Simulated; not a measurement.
# HfSnO4: the cell at several levels of theory, part 2 of 3

The system is HfSnO4 built on the rutile host prototype, a generated structure that needn't be the ground state.

Plane waves.

### Step 3. Relaxation with r2SCAN

The cell of step 2 is the starting point.

File input.yaml:

```yaml
crystal:
  lattice:
    - [3.429120397, -3.454973253, 0.0]
    - [3.429120397, 3.454973253, 0.0]
    - [0.0, 0.0, 3.227708673]
  atoms:
    - { symbol: Sn, position: [0.5, 0.5, 0.5] }
    - { symbol: Hf, position: [0.0, 0.0, 0.0] }
    - { symbol: O, position: [0.1943625678, 0.1943625678, 0.5] }
    - { symbol: O, position: [0.8056374322, 0.8056374322, 0.5] }
    - { symbol: O, position: [0.6943717291, 0.3056282709, 0.0] }
    - { symbol: O, position: [0.3056282709, 0.6943717291, 0.0] }
kpoints:
  mp_grid: { grid: [6, 6, 8] }
hamiltonian:
  xc: r2scan
scf:
  occupations: { method: fermi_dirac, width: 0.02 }
relax:
  f_tol: 0.005
  cell: {}
```

Started as:

```
dft run input.yaml --threads 2 --pin off --max-ram 18432MiB --backend cpu --events-out ev --progress --plain --runs-dir out
```

Output:

```text
Engine: dft, x86_64-unknown-linux-gnu
Pseudopotentials: kind: paw
Pseudopotential: Sn, paw, valence charge 14, recommended cutoff 500 eV (meta_gga), Sn.paw
Pseudopotential: Hf, paw, valence charge 26, recommended cutoff 500 eV (meta_gga), Hf.paw
Pseudopotential: O, paw, valence charge 6, recommended cutoff 500 eV (meta_gga), O.paw
Functional definition: r2SCAN
  parameter k0 = 0.174
  parameter k1 = 0.065
  parameter a1 = 4.9479
  exchange = r2scan_x(k0 = k0, k1 = k1, a1 = a1)
  correlation = r2scan_c
Crystal: 6 atoms, lattice volume = 76.481 Å³
Basis set: ecut = 500 eV, 1939 PW (Γ), exchange–correlation on 144×144×96 points (64 copies of the dense FFT grid, shifted against one another)
Bands: 39, of which v1, the nominal top of the filled ones, is band 32 counted from 1 (31 counted from 0)
Symmetry: 8 space group operations
Space group: Cmmm (ITA 65), of the structure as read, at distance tolerance 4.2e-5 Å
k-points: 65 of 288
Non-local potential: Sn, projectors of the file, l = 0: 2, l = 1: 2, l = 2: 2, l = 3: 2
Non-local potential: Hf, projectors of the file, l = 0: 3, l = 1: 2, l = 2: 2, l = 3: 3
Non-local potential: O, projectors of the file, l = 0: 2, l = 1: 2, l = 2: 1
PAW form: soft (Blöchl's): semilocal exchange-correlation on the pseudo side does not see the compensation charge
PAW frozen core: Sn, regenerated for the run's functional (the file was generated under x = pbe(κ = 0.804, μ = 0.2195149727645171), c = pbe(β = 0.06672455060314922))
PAW frozen core: Hf, regenerated for the run's functional (the file was generated under x = pbe(κ = 0.804, μ = 0.2195149727645171), c = pbe(β = 0.06672455060314922))
PAW frozen core: O, regenerated for the run's functional (the file was generated under x = pbe(κ = 0.804, μ = 0.2195149727645171), c = pbe(β = 0.06672455060314922))
PAW one-centre angular grid: Sn, 590 points (default); XC on 249 of its mesh's 2787 points in the sphere
PAW one-centre angular grid: Hf, 974 points (default); XC on 160 Gauss nodes
PAW one-centre angular grid: O, 302 points (default); XC on 160 Gauss nodes
Initial density: superposition of atomic densities (neutral atoms: chi_scale 0, normalization atom), corrected by the library's trained network
Initial wavefunctions: pseudopotential atomic-orbital guess
Functional: x = r2scan, c = r2scan; τ floored in thin density (d = 2e-4 eV/Å³)
SCF iter   1: F=—  HF=-24052.370338 eV  |F-HF|=—  |Δ(HF+E_count)|=         —  Δρ=1.07e-2  dr2=7.14e-2  dr2_τ=3.10e-1  ethr=1.77e-3  ⟨swp⟩=6.0  Hψ=9768  notcnv=0
preconditioner: auto → Resta (q_TF=auto, 2.648 Å⁻¹)  ε∞=4.0  [insulator: Δε(μ)=2.874 eV  Ē_g=19.449 eV  σ=0.020 eV  W_gap=1.00  n_scr=22 (ndim 8)  ℏωp=33.4 eV  f_vac=0.069  D(μ)=0.00/eV (n_scr^D=0)  ε∞_Penn≈4.0]
SCF iter   2: F=—  HF=-24052.443408 eV  |F-HF|=—  |Δ(HF+E_count)|=   7.31e-2  Δρ=5.86e-3  dr2=1.68e-2  dr2_τ=1.98e-3  ethr=1.12e-4  ⟨swp⟩=2.3  Hψ=5447  notcnv=0  defer=165
SCF iter   3: F=—  HF=-24052.442372 eV  |F-HF|=—  |Δ(HF+E_count)|=   1.04e-3  Δρ=3.17e-3  dr2=3.94e-3  dr2_τ=4.35e-4  ethr=2.63e-5  ⟨swp⟩=2.0  Hψ=3895  notcnv=0  defer=100
automatic band count: iteration 3 solves 38 bands in place of 39: the levels show a gap, and the empty bands left out lie too high to hold charge; the band table lists the bands solved (type scf.n_extra_bands for more)
SCF iter   4: F=—  HF=-24052.441992 eV  |F-HF|=—  |Δ(HF+E_count)|=   3.80e-4  Δρ=6.40e-4  dr2=3.65e-4  dr2_τ=8.18e-5  ethr=6.16e-6  ⟨swp⟩=2.0  Hψ=4356  notcnv=0  defer=100
SCF iter   5: F=—  HF=-24052.441944 eV  |F-HF|=—  |Δ(HF+E_count)|=   4.76e-5  Δρ=2.31e-4  dr2=3.08e-5  dr2_τ=3.82e-6  ethr=5.71e-7  ⟨swp⟩=2.0  Hψ=3938  notcnv=0  defer=100
SCF iter   6: F=—  HF=-24052.441943 eV  |F-HF|=—  |Δ(HF+E_count)|=   1.42e-6  Δρ=1.16e-4  dr2=9.31e-6  dr2_τ=1.33e-6  ethr=4.82e-8  ⟨swp⟩=2.0  Hψ=3862  notcnv=0  defer=100
SCF iter   7: F=—  HF=-24052.441942 eV  |F-HF|=—  |Δ(HF+E_count)|=   1.02e-6  Δρ=2.86e-5  dr2=5.69e-7  dr2_τ=5.06e-8  ethr=1.46e-8  ⟨swp⟩=2.0  Hψ=3741  notcnv=0  defer=100
SCF iter   8: F=—  HF=-24052.441942 eV  |F-HF|=—  |Δ(HF+E_count)|=   1.29e-7  Δρ=1.40e-5  dr2=1.62e-7  dr2_τ=1.02e-8  ethr=1.56e-10  ⟨swp⟩=5.4  Hψ=9760  notcnv=0
SCF iter   9: F=-24052.441942 eV  HF=-24052.441942 eV  |F-HF|=1.18e-9  |Δ(HF+E_count)|=   2.54e-8  Δρ=2.19e-6  dr2=3.16e-9  dr2_τ=2.45e-10  ethr=1.56e-10  ⟨swp⟩=5.0  Hψ=8731  notcnv=0
SCF 1 converged in 9 iterations: F = -24052.441942 eV  dr2 = 3.16e-9
relax step   1: F+E_penalty+E_count = -24052.44194187 eV  Δ(F+E_penalty+E_count) = +0.000e0 eV  max|allowed force component| = 2.042e-1 eV/Å  Δτ_max = 0.0000 Å  P = -6.252 GPa  Ω = 76.481 Å³  (9 SCF iters, dr2 threshold 1.00e-7 eV, accepted)
Crystal: 6 atoms, lattice volume = 73.857 Å³
Basis set: ecut = 500 eV, 1899 PW (Γ), exchange–correlation on 144×144×96 points (64 copies of the dense FFT grid, shifted against one another)
Initial density: handed on by an earlier stage of this run
Initial wavefunctions: those handed on with the density
iter 1 solved again at ethr=3.99e-5 eV; its pass at ethr=3.10e-3 eV (dr2=2.55e-2 eV) is discarded
SCF iter   1: F=—  HF=-24052.454881 eV  |F-HF|=—  |Δ(HF+E_count)|=         —  Δρ=5.02e-3  dr2=2.57e-2  dr2_τ=6.18e-2  ethr=3.99e-5  ⟨swp⟩=2.2  Hψ=13004  notcnv=0
automatic band count: iteration 1 solves 37 bands in place of 39: the levels show a gap, and the empty bands left out lie too high to hold charge; the band table lists the bands solved (type scf.n_extra_bands for more)
preconditioner: auto → Resta (q_TF=auto, 2.664 Å⁻¹)  ε∞=4.4  [insulator: Δε(μ)=3.064 eV  Ē_g=18.568 eV  σ=0.020 eV  W_gap=1.00  n_scr=22 (ndim 8)  ℏωp=34.0 eV  f_vac=0.058  D(μ)=0.00/eV (n_scr^D=0)  ε∞_Penn≈4.4]
SCF iter   2: F=—  HF=-24052.492728 eV  |F-HF|=—  |Δ(HF+E_count)|=   3.78e-2  Δρ=2.56e-3  dr2=7.22e-3  dr2_τ=1.83e-4  ethr=3.99e-5  ⟨swp⟩=3.1  Hψ=4415  notcnv=0
SCF iter   3: F=—  HF=-24052.491524 eV  |F-HF|=—  |Δ(HF+E_count)|=   1.20e-3  Δρ=1.07e-3  dr2=8.77e-4  dr2_τ=8.06e-5  ethr=1.13e-5  ⟨swp⟩=2.1  Hψ=4062  notcnv=0
SCF iter   4: F=—  HF=-24052.490892 eV  |F-HF|=—  |Δ(HF+E_count)|=   6.32e-4  Δρ=4.29e-4  dr2=1.33e-4  dr2_τ=1.65e-5  ethr=1.37e-6  ⟨swp⟩=2.0  Hψ=4602  notcnv=0
SCF iter   5: F=—  HF=-24052.490907 eV  |F-HF|=—  |Δ(HF+E_count)|=   1.50e-5  Δρ=1.73e-4  dr2=2.82e-5  dr2_τ=2.01e-6  ethr=2.09e-7  ⟨swp⟩=2.0  Hψ=3729  notcnv=0
SCF iter   6: F=—  HF=-24052.490908 eV  |F-HF|=—  |Δ(HF+E_count)|=   1.09e-6  Δρ=1.72e-4  dr2=1.67e-5  dr2_τ=2.31e-6  ethr=4.41e-8  ⟨swp⟩=2.0  Hψ=4485  notcnv=0
SCF iter   7: F=-24052.490904 eV  HF=-24052.490904 eV  |F-HF|=4.42e-8  |Δ(HF+E_count)|=   3.98e-6  Δρ=1.89e-5  dr2=2.60e-7  dr2_τ=2.24e-8  ethr=9.37e-10  ⟨swp⟩=4.0  Hψ=11289  notcnv=0
SCF 2 converged in 7 iterations: F = -24052.490904 eV  dr2 = 2.60e-7
relax step   2: F+E_penalty+E_count = -24052.49090396 eV  Δ(F+E_penalty+E_count) = -4.896e-2 eV  max|allowed force component| = 1.103e-1 eV/Å  Δτ_max = 0.0062 Å  P = +0.910 GPa  Ω = 73.857 Å³  energy of the carried Pulay correction = +1.174e-3 eV  (7 SCF iters, dr2 threshold 6.00e-7 eV, accepted)
Crystal: 6 atoms, lattice volume = 74.148 Å³
Basis set: ecut = 500 eV, 1915 PW (Γ), exchange–correlation on 144×144×96 points (64 copies of the dense FFT grid, shifted against one another)
iter 1 solved again at ethr=1.09e-6 eV; its pass at ethr=3.10e-3 eV (dr2=7.00e-4 eV) is discarded
SCF iter   1: F=—  HF=-24052.491447 eV  |F-HF|=—  |Δ(HF+E_count)|=         —  Δρ=6.92e-4  dr2=6.39e-4  dr2_τ=1.73e-3  ethr=1.09e-6  ⟨swp⟩=2.0  Hψ=12634  notcnv=0
automatic band count: iteration 1 solves 37 bands in place of 39: the levels show a gap, and the empty bands left out lie too high to hold charge; the band table lists the bands solved (type scf.n_extra_bands for more)
preconditioner: auto → Resta (q_TF=auto, 2.662 Å⁻¹)  ε∞=4.4  [insulator: Δε(μ)=3.050 eV  Ē_g=18.519 eV  σ=0.020 eV  W_gap=1.00  n_scr=22 (ndim 8)  ℏωp=34.0 eV  f_vac=0.066  D(μ)=0.00/eV (n_scr^D=0)  ε∞_Penn≈4.4]
SCF iter   2: F=—  HF=-24052.491951 eV  |F-HF|=—  |Δ(HF+E_count)|=   5.05e-4  Δρ=3.76e-4  dr2=1.73e-4  dr2_τ=4.56e-6  ethr=9.98e-7  ⟨swp⟩=2.7  Hψ=4519  notcnv=0
SCF iter   3: F=—  HF=-24052.491921 eV  |F-HF|=—  |Δ(HF+E_count)|=   3.00e-5  Δρ=2.03e-4  dr2=2.90e-5  dr2_τ=4.05e-6  ethr=2.71e-7  ⟨swp⟩=2.0  Hψ=3794  notcnv=0
SCF iter   4: F=—  HF=-24052.491899 eV  |F-HF|=—  |Δ(HF+E_count)|=   2.27e-5  Δρ=7.48e-5  dr2=3.67e-6  dr2_τ=2.50e-7  ethr=4.54e-8  ⟨swp⟩=2.0  Hψ=4383  notcnv=0
SCF iter   5: F=—  HF=-24052.491899 eV  |F-HF|=—  |Δ(HF+E_count)|=   7.09e-7  Δρ=4.58e-5  dr2=1.44e-6  dr2_τ=1.80e-7  ethr=5.73e-9  ⟨swp⟩=2.0  Hψ=4485  notcnv=0
SCF iter   6: F=-24052.491899 eV  HF=-24052.491899 eV  |F-HF|=2.59e-8  |Δ(HF+E_count)|=   3.48e-7  Δρ=1.45e-5  dr2=1.09e-7  dr2_τ=2.45e-8  ethr=9.37e-10  ⟨swp⟩=5.0  Hψ=9505  notcnv=0
SCF 3 converged in 6 iterations: F = -24052.491899 eV  dr2 = 1.09e-7
relax step   3: F+E_penalty+E_count = -24052.49189910 eV  Δ(F+E_penalty+E_count) = -9.951e-4 eV  max|allowed force component| = 1.188e-2 eV/Å  Δτ_max = 0.0031 Å  P = -0.024 GPa  Ω = 74.148 Å³  energy of the carried Pulay correction = +1.041e-3 eV  (6 SCF iters, dr2 threshold 6.00e-7 eV, accepted)
Crystal: 6 atoms, lattice volume = 74.142 Å³
iter 1 solved again at ethr=1.18e-8 eV; its pass at ethr=3.10e-3 eV (dr2=7.55e-6 eV) is discarded
SCF iter   1: F=—  HF=-24052.491944 eV  |F-HF|=—  |Δ(HF+E_count)|=         —  Δρ=1.44e-4  dr2=9.17e-6  dr2_τ=6.55e-5  ethr=1.18e-8  ⟨swp⟩=3.0  Hψ=13407  notcnv=0
automatic band count: iteration 1 solves 37 bands in place of 39: the levels show a gap, and the empty bands left out lie too high to hold charge; the band table lists the bands solved (type scf.n_extra_bands for more)
preconditioner: auto → Resta (q_TF=auto, 2.662 Å⁻¹)  ε∞=4.4  [insulator: Δε(μ)=3.048 eV  Ē_g=18.520 eV  σ=0.020 eV  W_gap=1.00  n_scr=22 (ndim 8)  ℏωp=34.0 eV  f_vac=0.066  D(μ)=0.00/eV (n_scr^D=0)  ε∞_Penn≈4.4]
SCF iter   2: F=—  HF=-24052.491965 eV  |F-HF|=—  |Δ(HF+E_count)|=   2.10e-5  Δρ=8.17e-5  dr2=2.91e-6  dr2_τ=2.25e-7  ethr=1.18e-8  ⟨swp⟩=2.0  Hψ=4485  notcnv=0
SCF iter   3: F=—  HF=-24052.491965 eV  |F-HF|=—  |Δ(HF+E_count)|=   1.87e-7  Δρ=2.25e-5  dr2=3.10e-7  dr2_τ=5.68e-8  ethr=4.54e-9  ⟨swp⟩=2.1  Hψ=3997  notcnv=0
SCF iter   4: F=-24052.491965 eV  HF=-24052.491965 eV  |F-HF|=1.85e-8  |Δ(HF+E_count)|=   7.82e-8  Δρ=9.89e-6  dr2=3.57e-8  dr2_τ=6.17e-9  ethr=1.67e-10  ⟨swp⟩=5.1  Hψ=9617  notcnv=0
SCF 4 converged in 4 iterations: F = -24052.491965 eV  dr2 = 3.57e-8
relax step   4: F+E_penalty+E_count = -24052.49196498 eV  Δ(F+E_penalty+E_count) = -6.588e-5 eV  max|allowed force component| = 1.494e-2 eV/Å  Δτ_max = 0.0005 Å  P = -0.048 GPa  Ω = 74.142 Å³  energy of the carried Pulay correction = +1.044e-3 eV  (4 SCF iters, dr2 threshold 1.07e-7 eV, accepted)
Crystal: 6 atoms, lattice volume = 74.120 Å³
iter 1 solved again at ethr=1.08e-8 eV; its pass at ethr=3.10e-3 eV (dr2=6.91e-6 eV) is discarded
SCF iter   1: F=—  HF=-24052.491989 eV  |F-HF|=—  |Δ(HF+E_count)|=         —  Δρ=1.12e-4  dr2=6.65e-6  dr2_τ=1.01e-4  ethr=1.08e-8  ⟨swp⟩=2.0  Hψ=12476  notcnv=0
automatic band count: iteration 1 solves 37 bands in place of 39: the levels show a gap, and the empty bands left out lie too high to hold charge; the band table lists the bands solved (type scf.n_extra_bands for more)
preconditioner: auto → Resta (q_TF=auto, 2.662 Å⁻¹)  ε∞=4.4  [insulator: Δε(μ)=3.048 eV  Ē_g=18.522 eV  σ=0.020 eV  W_gap=1.00  n_scr=22 (ndim 8)  ℏωp=34.0 eV  f_vac=0.065  D(μ)=0.00/eV (n_scr^D=0)  ε∞_Penn≈4.4]
SCF iter   2: F=—  HF=-24052.491994 eV  |F-HF|=—  |Δ(HF+E_count)|=   4.17e-6  Δρ=6.13e-5  dr2=2.24e-6  dr2_τ=1.50e-7  ethr=1.04e-8  ⟨swp⟩=2.0  Hψ=4288  notcnv=0
SCF iter   3: F=—  HF=-24052.491993 eV  |F-HF|=—  |Δ(HF+E_count)|=   2.17e-7  Δρ=2.30e-5  dr2=2.65e-7  dr2_τ=5.98e-8  ethr=3.50e-9  ⟨swp⟩=2.0  Hψ=3875  notcnv=0
SCF iter   4: F=—  HF=-24052.491993 eV  |F-HF|=—  |Δ(HF+E_count)|=   1.38e-7  Δρ=8.93e-6  dr2=2.72e-8  dr2_τ=5.29e-9  ethr=4.15e-10  ⟨swp⟩=2.0  Hψ=4485  notcnv=0
SCF iter   5: F=-24052.491993 eV  HF=-24052.491993 eV  |F-HF|=2.27e-9  |Δ(HF+E_count)|=   2.02e-8  Δρ=4.02e-6  dr2=5.81e-9  dr2_τ=6.38e-10  ethr=2.18e-11  ⟨swp⟩=5.0  Hψ=9343  notcnv=0
SCF 5 converged in 5 iterations: F = -24052.491993 eV  dr2 = 5.81e-9
relax step   5: F+E_penalty+E_count = -24052.49199326 eV  Δ(F+E_penalty+E_count) = -2.828e-5 eV  max|allowed force component| = 4.205e-3 eV/Å  Δτ_max = 0.0008 Å  P = +0.002 GPa  Ω = 74.120 Å³  energy of the carried Pulay correction = +1.054e-3 eV  (5 SCF iters, dr2 threshold 1.40e-8 eV, accepted)
Initial wavefunctions: pseudopotential atomic-orbital guess (no wavefunctions were taken with the density)
iter 1 solved again at ethr=2.85e-8 eV; its pass at ethr=3.10e-3 eV (dr2=1.83e-5 eV) is discarded
SCF iter   1: F=—  HF=-24052.490860 eV  |F-HF|=—  |Δ(HF+E_count)|=         —  Δρ=9.03e-5  dr2=5.69e-7  dr2_τ=2.30e-6  ethr=2.85e-8  ⟨swp⟩=3.9  Hψ=17362  notcnv=0
preconditioner: auto → Resta (q_TF=auto, 2.662 Å⁻¹)  ε∞=4.0  [insulator: Δε(μ)=3.048 eV  Ē_g=19.542 eV  σ=0.020 eV  W_gap=1.00  n_scr=22 (ndim 8)  ℏωp=34.0 eV  f_vac=0.066  D(μ)=0.00/eV (n_scr^D=0)  ε∞_Penn≈4.0]
SCF iter   2: F=—  HF=-24052.490862 eV  |F-HF|=—  |Δ(HF+E_count)|=   1.11e-6  Δρ=4.74e-5  dr2=1.69e-7  dr2_τ=1.90e-7  ethr=8.90e-10  ⟨swp⟩=2.0  Hψ=3809  notcnv=0
SCF iter   3: F=—  HF=-24052.490862 eV  |F-HF|=—  |Δ(HF+E_count)|=   3.30e-7  Δρ=9.00e-6  dr2=1.00e-8  dr2_τ=8.49e-9  ethr=2.63e-10  ⟨swp⟩=2.0  Hψ=4030  notcnv=0
SCF iter   4: F=—  HF=-24052.490862 eV  |F-HF|=—  |Δ(HF+E_count)|=   1.89e-9  Δρ=1.33e-6  dr2=1.04e-9  dr2_τ=1.76e-10  ethr=1.57e-11  ⟨swp⟩=2.0  Hψ=4615  notcnv=0
SCF iter   5: F=—  HF=-24052.490862 eV  |F-HF|=—  |Δ(HF+E_count)|=  1.16e-10  Δρ=5.47e-7  dr2=1.76e-10  dr2_τ=1.81e-11  ethr=1.63e-12  ⟨swp⟩=2.0  Hψ=3540  notcnv=0
SCF iter   6: F=-24052.490862 eV  HF=-24052.490862 eV  |F-HF|=1.09e-11  |Δ(HF+E_count)|=  9.46e-11  Δρ=2.01e-7  dr2=2.47e-11  dr2_τ=4.04e-12  ethr=1.00e-12  ⟨swp⟩=5.0  Hψ=9614  notcnv=0
SCF 6 converged in 6 iterations: F = -24052.490862 eV  dr2 = 2.47e-11
relax step   6: F+E_penalty+E_count = -24052.49086192 eV  Δ(F+E_penalty+E_count) = +1.131e-3 eV  max|allowed force component| = 4.106e-3 eV/Å  Δτ_max = 0.0000 Å  P = +0.015 GPa  Ω = 74.120 Å³  stress off target by 3.99e-2 GPa  SCF on the basis re-selected at this cell (its energy is not comparable with the rows above)  (6 SCF iters)
basis re-selected at this cell: Δ(F+E_penalty+E_count) = +1.131e-3 eV, ΔP = +0.013 GPa vs the last step (what re-selecting the basis moved, of the pressure what is left beyond the Pulay correction that the steps carried, after the strain that the cell walked since its last selection, with what the two solves' SCF thresholds leave and, on support functions, any second-order correction that the steps lacked; it is no measure of the basis error at this ecutwfc). This SCF's stress stands 3.99e-2 GPa from its target on what of the cell is left free (relax.cell.stress_tol is 5.00e-2 GPa) and its largest allowed force component is 4.11e-3 eV/Å (relax.f_tol is 5.00e-3 eV/Å): within both
SCF converged after 6 iterations
Free energy (F): -24052.490862 eV
Harris-Foulkes:  -24052.490862 eV  (|F-HF|=1.09e-11)
Internal energy: -24052.490862 eV  (E = F + TS)
E sigma→0 (E₀):  -24052.490862 eV
Fermi energy:    11.960899 eV
--- Per-component energies (eV) ---
  E_band       = -192.668082
  E_kinetic    = 1316.363556
  E_local      = -8356.377045  (includes V_loc(G=0)·N_el)
  E_nonlocal   = -1086.202764
  E_hartree    = 3906.263684
  E_xc         = -948.312985
  E_vxc        = -816.110707  (∫ρ·V_xc dr)
  E_paw        = -11765.298132  (= ΣΔE_a)
  E_vpaw       = 889.572820  (= ΣTr[D̂ρ^β])
  E_aug_tail   = 0.004088  (compensation charges beyond the density's cutoff)
  E_vtau       = 47.554590  (kinetic-family band-sum trace: ∫τ·v_τ [+ j·A + Jᵃ·Aᵃ] dr)
  E_ewald      = -7119.860342
  E_core_change = 0.929078  (= ΣΔE_core)
  E_smearing   = -0.000000  (= −TS)
  E_closure    = -0.000000  (closes the sum)
  Σ components = -24052.490862   (vs F -24052.490862, Δ=0.00e0)
--- Forces (eV/Å), atoms counted from 1 ---
  atom   1  Sn     0.00000000     0.00000000     0.00000000
  atom   2  Hf     0.00000000     0.00000000     0.00000000
  atom   3  O     -0.00117641     0.00000000     0.00000000
  atom   4  O      0.00117641    -0.00000000    -0.00000000
  atom   5  O      0.00000000     0.00410576    -0.00000000
  atom   6  O      0.00000000    -0.00410576     0.00000000
  max |Σ_I F_I| component: 0.00e0 eV/Å
--- Stress (GPa, compression-positive) ---
       -0.004438       0.000000       0.000000
        0.000000       0.039932      -0.000000
        0.000000      -0.000000       0.009349
  P = ⅓ Tr σ = 0.0149 GPa (0.149 kbar)
--- Relaxed structure (5 steps of the walk, 5 accepted, 1 SCFs on fresh bases) ---
  F+E_penalty+E_count = -24052.49086192 eV   max|allowed force component| = 4.106e-3 eV/Å   (the final SCF, on the basis selected at the relaxed cell)
  cell:  # Å, volume = 74.1196 Å³
    - [3.389606510697263, -3.415218443853406, 0.0]
    - [3.389606510697263, 3.415218443853406, 0.0]
    - [0.0, 0.0, 3.2013662790109643]
  atoms:
    - { symbol: Sn, position: [0.5, 0.5, 0.5] }
    - { symbol: Hf, position: [-2.632820181311604e-20, -2.1098049541343377e-20, 0.0] }
    - { symbol: O, position: [0.19573277256781987, 0.19573277256781987, 0.5] }
    - { symbol: O, position: [0.80426722743218, 0.80426722743218, 0.5] }
    - { symbol: O, position: [0.693787241824339, 0.30621275817566096, 0.0] }
    - { symbol: O, position: [0.30621275817566096, 0.693787241824339, 0.0] }
```

Run time: 38 s. Hardware: 2 threads of AMD EPYC 7R13 (Zen 3), shared host; peak memory 0.79 GiB.

Ionic steps:

| step | energy change (meV/atom) | largest force (eV/Å) | pressure (GPa) | volume (Å³/atom) |
| --- | --- | --- | --- | --- |
| 1 | 0.0 | 0.2042 | -6.25 | 12.747 |
| 2 | -8.2 | 0.1103 | 0.91 | 12.309 |
| 3 | -8.3 | 0.0119 | -0.02 | 12.358 |
| 4 | -8.3 | 0.0149 | -0.05 | 12.357 |
| 5 | -8.3 | 0.0042 | 0.00 | 12.353 |
| 6 | -8.2 | 0.0041 | 0.01 | 12.353 |

Step 6 solves the same cell on a plane-wave basis chosen anew, so the energy can jump there without a move.

The table lists every geometry solved, with passes on a fresh basis, whose energies don't compare exactly with the rows above.

```
                       before   after   change
                a (Å)   6.858   6.779  -1.15 %
                b (Å)   6.910   6.830  -1.15 %
                c (Å)   3.228   3.201  -0.82 %
     volume (Å³/atom)  12.747  12.353  -3.09 %
shortest distance (Å)   2.093   2.063  -1.46 %
          space group    Cmmm    Cmmm     same
```

(Part 2 of 3 ends here.)
